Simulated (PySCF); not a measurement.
# C₅H₄BrN: NMR shieldings, spin-spin couplings, relativistic core levels

What do calculations give for the NMR shieldings, spin-spin couplings, relativistic core levels of C₅H₄BrN (`Brc1ccccn1`)?

Programs: PySCF 2.14.0, with routines of our own; each step states its level. All values are computed. Atoms count from 0.

## Step 1: The starting structure

11 atoms, charge 0, multiplicity 1; geometry from: GFN2-xTB.

## Step 2: Relaxing the molecule at PBE0-D3(BJ)/def2-SVP

What the job is given:

```
{"job": {"xc": "PBE0", "basis": "def2-SVP", "d3": "d3bj", "grid": 1, "maxiter": 30, "shake": 0.01, "kind": "geom"}, "charge": 0, "multiplicity": 1}
Br     2.857740    -1.622570    -0.124210
C      1.136870    -0.743030    -0.056400
C      1.053290     0.644610    -0.053960
C     -0.156870     1.212750     0.006730
C     -1.304860     0.373510     0.044330
C     -1.103560    -0.986130     0.037520
N      0.112410    -1.538980    -0.013310
H      1.984450     1.252100    -0.085500
H     -0.305950     2.289790     0.038460
H     -2.302300     0.784930     0.109630
H     -1.933110    -1.692810     0.081040
```

Command:

```sh
OMP_NUM_THREADS=1 python heavy_run.py task.json out
```

This one command runs all jobs of the session in turn.

Standard output:

```text
step   0  E = -2820.76876340  max force = 0.062971
step   1  E = -2820.76659309  max force = 0.033037
step   2  E = -2820.76899546  max force = 0.026182
step   3  E = -2820.77266541  max force = 0.008692
step   4  E = -2820.77300778  max force = 0.005188
step   5  E = -2820.77304707  max force = 0.005488
step   6  E = -2820.77325227  max force = 0.001346
step   7  E = -2820.77326483  max force = 0.000471
step   8  E = -2820.77326909  max force = 0.000100
optimisation converged
```

Wall time 82 s (1 thread of Arm Neoverse V2, shared host); peak memory 0.53 GiB.

Relaxation path: (the energy doesn't fall at every step)

| step | energy from step 0 (eV) | largest force component (eV/Å) |
| --- | --- | --- |
| 0 | 0.0000 | 3.2381 |
| 1 | 0.0591 | 1.6988 |
| 2 | -0.0063 | 1.3463 |
| 3 | -0.1062 | 0.4470 |
| 4 | -0.1155 | 0.2668 |
| 5 | -0.1166 | 0.2822 |
| 6 | -0.1221 | 0.0692 |
| 7 | -0.1225 | 0.0242 |
| 8 | -0.1226 | 0.0051 |

Close pairs (by a distance rule), those that changed most:

| bond | before (Å) | after (Å) | change (Å) |
| --- | --- | --- | --- |
| C2–C3 | 1.338 | 1.390 | +0.052 |
| Br0–C1 | 1.934 | 1.897 | -0.036 |
| C3–C4 | 1.423 | 1.395 | -0.028 |
| C2–H7 | 1.112 | 1.090 | -0.022 |
| C4–C5 | 1.374 | 1.392 | +0.017 |
| C1–N6 | 1.298 | 1.313 | +0.015 |
| C4–H9 | 1.081 | 1.092 | +0.011 |
| C1–C2 | 1.390 | 1.399 | +0.008 |

The next job starts from the end point, and lists it.

| at the end point | value |
| --- | --- |
| point group (found at 0.08 Å tolerance) | Cs |
| rotational constants (GHz, main isotopes) | 5.904, 1.026, 0.874 |
| dipole moment (D) | 3.23 |

## Step 3: NMR shieldings: PBE0/pcJ-1 Br:dyall-v2z, spin–orbit

What the job is given:

```
{"job": {"kind": "hnmr", "xc": "PBE0", "basis": {"default": "pcJ-1", "Br": "dyall-v2z"}, "rel": "so"}, "charge": 0, "multiplicity": 1}
Br     1.336944    -1.140551    -0.338950
C     -0.296142    -0.275777     0.091216
C     -0.501963     1.026695    -0.374638
C     -1.707711     1.634390    -0.044272
C     -2.637715     0.930329     0.720904
C     -2.312845    -0.361925     1.123449
N     -1.159261    -0.952807     0.812038
H      0.257586     1.533724    -0.970331
H     -1.918470     2.651646    -0.383241
H     -3.595252     1.373553     1.000400
H     -3.012109    -0.952252     1.725519
```

Method: PBE0/pcJ-1 Br:dyall-v2z GIAO NMR shielding, X2C with spin-orbit coupling, screened-nuclear two-electron part, Gaussian nuclei, gas phase.

Standard output:

```text
spin-free SCF
coarse grid: 48240 points
cycle   1  E = -2853.4813348348  dE =  1.098e+00  |g| = 4.149e-01  |ddm| = 3.303e+00
cycle   2  E = -2853.4564197179  dE =  2.492e-02  |g| = 5.138e-01  |ddm| = 7.627e-01
cycle   3  E = -2853.5113352634  dE = -5.492e-02  |g| = 1.084e-01  |ddm| = 4.580e-01
cycle   4  E = -2853.5133861183  dE = -2.051e-03  |g| = 5.818e-02  |ddm| = 1.441e-01
cycle   5  E = -2853.5142453071  dE = -8.592e-04  |g| = 1.298e-02  |ddm| = 5.873e-02
cycle   6  E = -2853.5142828101  dE = -3.750e-05  |g| = 3.490e-03  |ddm| = 1.294e-02
cycle   7  E = -2853.5142849243  dE = -2.114e-06  |g| = 9.426e-04  |ddm| = 3.127e-03
final grid: 101600 points
cycle   8  E = -2853.5144814153  dE =  3.103e-07  |g| = 1.692e-03  |ddm| = 2.546e-03
cycle   9  E = -2853.5144798404  dE =  1.575e-06  |g| = 3.029e-03  |ddm| = 4.235e-03
cycle  10  E = -2853.5144820161  dE = -2.176e-06  |g| = 2.324e-04  |ddm| = 2.869e-03
cycle  11  E = -2853.5144820242  dE = -8.077e-09  |g| = 1.597e-04  |ddm| = 3.472e-04
cycle  12  E = -2853.5144820299  dE = -5.747e-09  |g| = 2.102e-05  |ddm| = 1.339e-04
converged SCF energy = -2853.5144820299
two-component SCF
cycle   1  E = -2853.4476691563  dE = -2.853e+03  |FDS-SDF| = 2.194e+01
cycle   2  E = -2853.5923709241  dE = -1.447e-01  |FDS-SDF| = 9.657e-02
cycle   3  E = -2853.5925026671  dE = -1.317e-04  |FDS-SDF| = 4.055e-03
cycle   4  E = -2853.5925123459  dE = -9.679e-06  |FDS-SDF| = 1.894e-03
cycle   5  E = -2853.5925136072  dE = -1.261e-06  |FDS-SDF| = 9.702e-04
cycle   6  E = -2853.5925141238  dE = -5.165e-07  |FDS-SDF| = 1.667e-04
cycle   7  E = -2853.5925141386  dE = -1.485e-08  |FDS-SDF| = 1.362e-04
cycle   8  E = -2853.5925141435  dE = -4.924e-09  |FDS-SDF| = 2.077e-05
converged, E = -2853.5925141435

Field gradients (au) and densities at the nuclei (bohr^-3)
atom        Vxx        Vyy        Vzz        centre      nuclear mean
  0 Br    -3.5441    -4.4471     7.9913      40817.512      40757.759
  1 C      0.1195     0.1641    -0.2836        125.898        125.896
  2 C     -0.0933    -0.1556     0.2489        125.877        125.875
  3 C     -0.1542    -0.2032     0.3575        125.900        125.897
  4 C     -0.1111    -0.1630     0.2740        125.872        125.869
  5 C     -0.0584    -0.2405     0.2989        125.895        125.892
  6 N      0.4202     0.6650    -1.0852        204.690        204.685
  7 H     -0.1363    -0.1603     0.2965          0.470          0.470
  8 H     -0.1382    -0.1555     0.2937          0.473          0.473
  9 H     -0.1372    -0.1601     0.2973          0.472          0.472
 10 H     -0.1330    -0.1535     0.2865          0.476          0.476
without picture change
  0 Br                           8.2604                     66240.901

Core orbital energies (eV)
atom   shell        mean    spread
  0 Br 1s       -13364.662   0.000
  0 Br 2s        -1753.989   0.000
  0 Br 3s         -247.004   0.000
  0 Br 4s          -22.363   0.000
  0 Br 2p1/2     -1577.610   0.000
  0 Br 2p3/2     -1530.259   0.069
  0 Br 3p1/2      -185.300   0.000
  0 Br 3p3/2      -178.357   0.234
  0 Br 3d3/2       -71.374   0.262
  0 Br 3d5/2       -70.282   0.353

Shielding tensors (ppm)
atom      isotropic    diamagn.    paramagn.     s11        s22        s33       span
  0 Br     2179.21     2988.01     -808.79    1649.29    1748.02    3140.33    1491.04
  1 C        34.32      248.17     -213.86     -70.12      60.67     112.39     182.50
  2 C        49.03      253.58     -204.55     -58.83      56.17     149.75     208.58
  3 C        41.26      251.45     -210.19     -73.00      20.80     175.97     248.97
  4 C        57.33      256.91     -199.58     -57.28      51.69     177.58     234.85
  5 C        29.27      248.54     -219.27     -79.02      24.14     142.70     221.72
  6 N       -94.42      327.36     -421.78    -372.63    -163.04     252.40     625.03
  7 H        23.76       30.45       -6.69      19.14      22.71      29.42      10.28
  8 H        23.82       28.87       -5.05      20.67      24.21      26.59       5.92
  9 H        24.16       28.47       -4.31      21.63      24.09      26.75       5.11
 10 H        22.82       27.87       -5.06      18.85      23.54      26.07       7.22
```

Run time: 4.3 min. Hardware: 1 thread of Arm Neoverse V2, shared host; peak memory 1.7 GiB.

In short:

| quantity | value |
| --- | --- |
| energy from spin-orbit coupling | -0.0780 Eh |

Orbitals, density, ELF and potential are computed afterwards from the orbital file.

Frontier orbitals at PBE0/dyall-v2z+pcJ-1, with the share of their density that lies nearest to each atom:

| orbital | energy (eV) | lies on |
| --- | --- | --- |
| HOMO | -7.35 | Br0 44 %; C2, C4 about 14 % each; C1 11 % |
| LUMO | -1.15 | C3 26 %; N6 23 %; C2, C5 about 13 % each |

ELF in a plane through or near 11 of the atoms.

Values, 10 rows by 14 columns:
```
0.00 0.00 0.00 0.00 0.00 0.00 0.00 0.00 0.00 0.00 0.00 0.00 0.00 0.00
0.00 0.00 0.00 0.00 0.00 0.00 0.01 0.00 0.00 0.00 0.00 0.00 0.00 0.00
0.00 0.01 0.34 0.69 0.46 0.05 0.89 0.50 0.14 0.98 0.37 0.00 0.00 0.00
0.00 0.09 0.69 0.29 0.70 0.14 0.49 0.75 0.76 1.00 0.67 0.00 0.00 0.00
0.00 0.25 0.77 0.40 0.59 0.33 0.75 0.50 0.56 0.34 0.05 0.01 0.00 0.00
0.00 0.12 0.71 0.72 0.06 0.80 0.54 0.30 0.29 0.81 1.00 0.62 0.00 0.00
0.00 0.00 0.01 0.01 0.97 0.98 0.73 0.40 0.59 0.21 0.88 0.10 0.00 0.00
0.00 0.00 0.00 0.01 0.94 0.79 0.04 0.98 1.00 0.10 0.00 0.00 0.00 0.00
0.00 0.00 0.00 0.00 0.00 0.00 0.00 0.54 0.69 0.01 0.00 0.00 0.00 0.00
0.00 0.00 0.00 0.00 0.00 0.00 0.00 0.00 0.00 0.00 0.00 0.00 0.00 0.00
```
The map spans 11.3 Å across and 9.7 Å up, centred on the molecule. Atoms in the plane (x, y in Å): Br0 (-3.1, 1.1), C1 (-1.2, 0.6), C2 (-1.0, -0.8), C3 (0.4, -1.2), C4 (1.4, -0.2), C5 (0.9, 1.1), N6 (-0.3, 1.5), H7 (-1.8, -1.5), H8 (0.6, -2.2), H9 (2.4, -0.4), H10 (1.7, 2.0).

On the surface of density 0.002 e/bohr³ the electrostatic potential runs from -1.55 V near N6 to 1.32 V near H8.

## Step 4: Spin-spin couplings: PBE0/pcJ-1 Br:dyall-v2z, spin–orbit

The job, as its differences from that of step 3:

```diff
@@ -1,2 +1,2 @@
-{"job": {"kind": "hnmr", "xc": "PBE0", "basis": {"default": "pcJ-1", "Br": "dyall-v2z"}, "rel": "so"}, "charge": 0, "multiplicity": 1}
+{"job": {"kind": "hj", "xc": "PBE0", "basis": {"default": "pcJ-1", "Br": "dyall-v2z"}, "rel": "so", "atoms": [0]}, "charge": 0, "multiplicity": 1}
 Br     1.336944    -1.140551    -0.338950
```

Method: PBE0/pcJ-1 Br:dyall-v2z indirect spin-spin coupling, X2C with spin-orbit coupling, screened-nuclear two-electron part, Gaussian nuclei, gas phase.

Standard output:

```text
spin-free SCF
coarse grid: 48240 points
cycle   1  E = -2853.4813348348  dE =  1.098e+00  |g| = 4.149e-01  |ddm| = 3.303e+00
cycle   2  E = -2853.4564197179  dE =  2.492e-02  |g| = 5.138e-01  |ddm| = 7.627e-01
cycle   3  E = -2853.5113352634  dE = -5.492e-02  |g| = 1.084e-01  |ddm| = 4.580e-01
cycle   4  E = -2853.5133861183  dE = -2.051e-03  |g| = 5.818e-02  |ddm| = 1.441e-01
cycle   5  E = -2853.5142453071  dE = -8.592e-04  |g| = 1.298e-02  |ddm| = 5.873e-02
cycle   6  E = -2853.5142828101  dE = -3.750e-05  |g| = 3.490e-03  |ddm| = 1.294e-02
cycle   7  E = -2853.5142849243  dE = -2.114e-06  |g| = 9.426e-04  |ddm| = 3.127e-03
final grid: 101600 points
cycle   8  E = -2853.5144814153  dE =  3.103e-07  |g| = 1.692e-03  |ddm| = 2.546e-03
cycle   9  E = -2853.5144798404  dE =  1.575e-06  |g| = 3.029e-03  |ddm| = 4.235e-03
cycle  10  E = -2853.5144820161  dE = -2.176e-06  |g| = 2.324e-04  |ddm| = 2.869e-03
cycle  11  E = -2853.5144820242  dE = -8.077e-09  |g| = 1.597e-04  |ddm| = 3.472e-04
cycle  12  E = -2853.5144820299  dE = -5.747e-09  |g| = 2.102e-05  |ddm| = 1.339e-04
converged SCF energy = -2853.5144820299
two-component SCF
cycle   1  E = -2853.4476691563  dE = -2.853e+03  |FDS-SDF| = 2.194e+01
cycle   2  E = -2853.5923709241  dE = -1.447e-01  |FDS-SDF| = 9.657e-02
cycle   3  E = -2853.5925026671  dE = -1.317e-04  |FDS-SDF| = 4.055e-03
cycle   4  E = -2853.5925123459  dE = -9.679e-06  |FDS-SDF| = 1.894e-03
cycle   5  E = -2853.5925136072  dE = -1.261e-06  |FDS-SDF| = 9.702e-04
cycle   6  E = -2853.5925141238  dE = -5.165e-07  |FDS-SDF| = 1.667e-04
cycle   7  E = -2853.5925141386  dE = -1.485e-08  |FDS-SDF| = 1.362e-04
cycle   8  E = -2853.5925141435  dE = -4.924e-09  |FDS-SDF| = 2.077e-05
converged, E = -2853.5925141435

Indirect spin-spin couplings
  i        j     bonds      J/Hz   K/1e19 T2/J   anisotropy/Hz
  0  79Br   1  13C    1     -177.19     -233.29       204.5
  0  79Br   2  13C    2       11.60       15.27        66.7
  0  79Br   3  13C    3        1.60        2.11        19.0
  0  79Br   4  13C    4        3.87        5.09        12.9
  0  79Br   5  13C    3        3.36        4.43        36.1
  0  79Br   6  15N    2      -23.69       77.36       -50.0
  0  79Br   7   1H    3       -2.81       -0.93        12.5
  0  79Br   8   1H    4        3.58        1.19         6.0
  0  79Br   9   1H    5        2.74        0.91        -5.1
  0  79Br  10   1H    4       -1.51       -0.50        -1.8
```

Wall time 3.6 min (1 thread of Arm Neoverse V2, shared host); peak memory 1.3 GiB.

From this job:

| quantity | value |
| --- | --- |
| energy from spin-orbit coupling | -0.0780 Eh |

## Step 5: Relativistic core levels: PBE0/pcJ-1 Br:dyall-v2z, spin–orbit

The job, as its differences from that of step 4:

```diff
@@ -1,2 +1,2 @@
-{"job": {"kind": "hj", "xc": "PBE0", "basis": {"default": "pcJ-1", "Br": "dyall-v2z"}, "rel": "so", "atoms": [0]}, "charge": 0, "multiplicity": 1}
+{"job": {"kind": "hxps", "xc": "PBE0", "basis": {"default": "pcJ-1", "Br": "dyall-v2z"}, "rel": "so", "holes": [[0, "3d"]]}, "charge": 0, "multiplicity": 1}
 Br     1.336944    -1.140551    -0.338950
```

Level: PBE0/pcJ-1 Br:dyall-v2z core ionisation, delta-SCF with one localised hole, X2C with spin-orbit coupling, screened-nuclear two-electron part, Gaussian nuclei, gas phase.

Standard output:

```text
spin-free SCF
coarse grid: 48240 points
cycle   1  E = -2853.4813348348  dE =  1.098e+00  |g| = 4.149e-01  |ddm| = 3.303e+00
cycle   2  E = -2853.4564197179  dE =  2.492e-02  |g| = 5.138e-01  |ddm| = 7.627e-01
cycle   3  E = -2853.5113352634  dE = -5.492e-02  |g| = 1.084e-01  |ddm| = 4.580e-01
cycle   4  E = -2853.5133861183  dE = -2.051e-03  |g| = 5.818e-02  |ddm| = 1.441e-01
cycle   5  E = -2853.5142453071  dE = -8.592e-04  |g| = 1.298e-02  |ddm| = 5.873e-02
cycle   6  E = -2853.5142828101  dE = -3.750e-05  |g| = 3.490e-03  |ddm| = 1.294e-02
cycle   7  E = -2853.5142849243  dE = -2.114e-06  |g| = 9.426e-04  |ddm| = 3.127e-03
final grid: 101600 points
cycle   8  E = -2853.5144814153  dE =  3.103e-07  |g| = 1.692e-03  |ddm| = 2.546e-03
cycle   9  E = -2853.5144798404  dE =  1.575e-06  |g| = 3.029e-03  |ddm| = 4.235e-03
cycle  10  E = -2853.5144820161  dE = -2.176e-06  |g| = 2.324e-04  |ddm| = 2.869e-03
cycle  11  E = -2853.5144820242  dE = -8.077e-09  |g| = 1.597e-04  |ddm| = 3.472e-04
cycle  12  E = -2853.5144820299  dE = -5.747e-09  |g| = 2.102e-05  |ddm| = 1.339e-04
converged SCF energy = -2853.5144820299
two-component SCF
cycle   1  E = -2853.4476691563  dE = -2.853e+03  |FDS-SDF| = 2.194e+01
cycle   2  E = -2853.5923709241  dE = -1.447e-01  |FDS-SDF| = 9.657e-02
cycle   3  E = -2853.5925026671  dE = -1.317e-04  |FDS-SDF| = 4.055e-03
cycle   4  E = -2853.5925123459  dE = -9.679e-06  |FDS-SDF| = 1.894e-03
cycle   5  E = -2853.5925136072  dE = -1.261e-06  |FDS-SDF| = 9.702e-04
cycle   6  E = -2853.5925141238  dE = -5.165e-07  |FDS-SDF| = 1.667e-04
cycle   7  E = -2853.5925141386  dE = -1.485e-08  |FDS-SDF| = 1.362e-04
cycle   8  E = -2853.5925141435  dE = -4.924e-09  |FDS-SDF| = 2.077e-05
converged, E = -2853.5925141435

Field gradients (au) and densities at the nuclei (bohr^-3)
atom        Vxx        Vyy        Vzz        centre      nuclear mean
  0 Br    -3.5441    -4.4471     7.9913      40817.512      40757.759
  1 C      0.1195     0.1641    -0.2836        125.898        125.896
  2 C     -0.0933    -0.1556     0.2489        125.877        125.875
  3 C     -0.1542    -0.2032     0.3575        125.900        125.897
  4 C     -0.1111    -0.1630     0.2740        125.872        125.869
  5 C     -0.0584    -0.2405     0.2989        125.895        125.892
  6 N      0.4202     0.6650    -1.0852        204.690        204.685
  7 H     -0.1363    -0.1603     0.2965          0.470          0.470
  8 H     -0.1382    -0.1555     0.2937          0.473          0.473
  9 H     -0.1372    -0.1601     0.2973          0.472          0.472
 10 H     -0.1330    -0.1535     0.2865          0.476          0.476
without picture change
  0 Br                           8.2604                     66240.901

Core orbital energies (eV)
atom   shell        mean    spread
  0 Br 1s       -13364.662   0.000
  0 Br 2s        -1753.989   0.000
  0 Br 3s         -247.004   0.000
  0 Br 4s          -22.363   0.000
  0 Br 2p1/2     -1577.610   0.000
  0 Br 2p3/2     -1530.259   0.069
  0 Br 3p1/2      -185.300   0.000
  0 Br 3p3/2      -178.357   0.234
  0 Br 3d3/2       -71.374   0.262
  0 Br 3d5/2       -70.282   0.353

hole in 3d5/2 of atom 0
cycle   1  E = -2850.4362770111  dE = -2.850e+03  |FDS-SDF| = 2.204e+00
cycle   2  E = -2850.5439415588  dE = -1.077e-01  |FDS-SDF| = 2.199e+00
cycle   3  E = -2850.8023538055  dE = -2.584e-01  |FDS-SDF| = 1.628e-01
cycle   4  E = -2850.8036375390  dE = -1.284e-03  |FDS-SDF| = 1.164e-01
cycle   5  E = -2850.8065687963  dE = -2.931e-03  |FDS-SDF| = 1.656e-02
cycle   6  E = -2850.8066276463  dE = -5.885e-05  |FDS-SDF| = 6.632e-03
cycle   7  E = -2850.8066396351  dE = -1.199e-05  |FDS-SDF| = 1.780e-03
cycle   8  E = -2850.8066407063  dE = -1.071e-06  |FDS-SDF| = 8.676e-04
cycle   9  E = -2850.8066410378  dE = -3.315e-07  |FDS-SDF| = 2.892e-04
cycle  10  E = -2850.8066410786  dE = -4.082e-08  |FDS-SDF| = 1.545e-04
converged, E = -2850.8066410786

Core binding energies (eV)
atom   line    delta-SCF   -orbital   splitting
  0 Br 3d5/2      75.755      70.28     1.092
```

Wall time 2.6 min (1 thread of Arm Neoverse V2, shared host); peak memory 1.4 GiB.

In short:

| quantity | value |
| --- | --- |
| energy from spin-orbit coupling | -0.0780 Eh |

## Step 6: NMR shieldings: PBE0/pcJ-1 Br:dyall-v2z, non-relativistic

The job, as its differences from that of step 5:

```diff
@@ -1,2 +1,2 @@
-{"job": {"kind": "hxps", "xc": "PBE0", "basis": {"default": "pcJ-1", "Br": "dyall-v2z"}, "rel": "so", "holes": [[0, "3d"]]}, "charge": 0, "multiplicity": 1}
+{"job": {"kind": "hnmr", "xc": "PBE0", "basis": {"default": "pcJ-1", "Br": "dyall-v2z"}, "rel": "nr"}, "charge": 0, "multiplicity": 1}
 Br     1.336944    -1.140551    -0.338950
```

With the program's defaults for keys left out, this is: PBE0/pcJ-1 Br:dyall-v2z GIAO NMR shielding, non-relativistic, Gaussian nuclei, gas phase.

Standard output:

```text
non-relativistic SCF
coarse grid: 48240 points
cycle   1  E = -2821.2058034233  dE = -2.021e+01  |g| = 2.233e+00  |ddm| = 3.361e+00
cycle   2  E = -2821.1882398399  dE =  1.756e-02  |g| = 9.893e-01  |ddm| = 7.628e-01
cycle   3  E = -2821.2102825688  dE = -2.204e-02  |g| = 5.709e-01  |ddm| = 7.673e-01
cycle   4  E = -2821.2560150049  dE = -4.573e-02  |g| = 1.827e-01  |ddm| = 5.032e-01
cycle   5  E = -2821.2633660877  dE = -7.351e-03  |g| = 2.942e-02  |ddm| = 1.612e-01
cycle   6  E = -2821.2635281084  dE = -1.620e-04  |g| = 1.134e-02  |ddm| = 3.496e-02
cycle   7  E = -2821.2635584958  dE = -3.039e-05  |g| = 2.403e-03  |ddm| = 1.019e-02
cycle   8  E = -2821.2635595941  dE = -1.098e-06  |g| = 6.972e-04  |ddm| = 3.103e-03
final grid: 101600 points
cycle   9  E = -2821.2636054275  dE =  1.999e-07  |g| = 1.193e-03  |ddm| = 2.067e-03
cycle  10  E = -2821.2636044878  dE =  9.396e-07  |g| = 2.252e-03  |ddm| = 3.178e-03
cycle  11  E = -2821.2636057930  dE = -1.305e-06  |g| = 1.814e-04  |ddm| = 2.117e-03
cycle  12  E = -2821.2636058014  dE = -8.383e-09  |g| = 1.983e-05  |ddm| = 1.932e-04
converged SCF energy = -2821.2636058014
check of the scalar solution
cycle   1  E = -2821.2636058014  dE = -2.821e+03  |FDS-SDF| = 1.983e-05
cycle   2  E = -2821.2636058014  dE =  4.684e-11  |FDS-SDF| = 1.701e-05
converged, E = -2821.2636058014

Field gradients (au) and densities at the nuclei (bohr^-3)
atom        Vxx        Vyy        Vzz        centre      nuclear mean
  0 Br    -3.3213    -4.1749     7.4962      29275.624      29251.797
  1 C      0.1173     0.1665    -0.2839        125.323        125.320
  2 C     -0.0934    -0.1565     0.2500        125.305        125.303
  3 C     -0.1546    -0.2034     0.3579        125.327        125.324
  4 C     -0.1116    -0.1635     0.2751        125.299        125.297
  5 C     -0.0590    -0.2407     0.2996        125.322        125.319
  6 N      0.4197     0.6671    -1.0868        203.404        203.397
  7 H     -0.1363    -0.1603     0.2966          0.470          0.470
  8 H     -0.1383    -0.1556     0.2938          0.473          0.473
  9 H     -0.1373    -0.1602     0.2975          0.472          0.472
 10 H     -0.1331    -0.1535     0.2866          0.476          0.476

Core orbital energies (eV)
atom   shell        mean    spread
  0 Br 1s       -13148.318   0.000
  0 Br 2s        -1703.819   0.000
  0 Br 3s         -238.644   0.000
  0 Br 4s          -21.722   0.000
  0 Br 2p        -1534.277   0.106
  0 Br 3p         -178.876   0.362
  0 Br 3d          -72.399   0.388

Shielding tensors (ppm)
atom      isotropic    diamagn.    paramagn.     s11        s22        s33       span
  0 Br     1879.48     3123.91    -1244.44    1335.02    1418.36    2885.04    1550.01
  1 C        16.96      248.80     -231.84     -71.97      38.42      84.44     156.40
  2 C        48.55      254.46     -205.91     -58.50      54.86     149.28     207.78
  3 C        40.22      252.31     -212.09     -73.31      19.46     174.52     247.83
  4 C        56.26      257.79     -201.54     -58.17      50.33     176.61     234.77
  5 C        28.01      249.44     -221.42     -79.10      22.54     140.60     219.70
  6 N       -95.07      328.79     -423.85    -375.53    -165.46     255.79     631.33
  7 H        23.88       30.42       -6.54      19.39      22.64      29.61      10.22
  8 H        23.75       28.87       -5.12      20.53      24.13      26.60       6.07
  9 H        24.22       28.47       -4.25      21.72      24.13      26.81       5.09
 10 H        22.82       27.87       -5.06      18.77      23.57      26.11       7.34
```

It took 74 s on 1 thread of Arm Neoverse V2, shared host; peak memory 1.4 GiB.

(Part 1 of 2 ends here.)
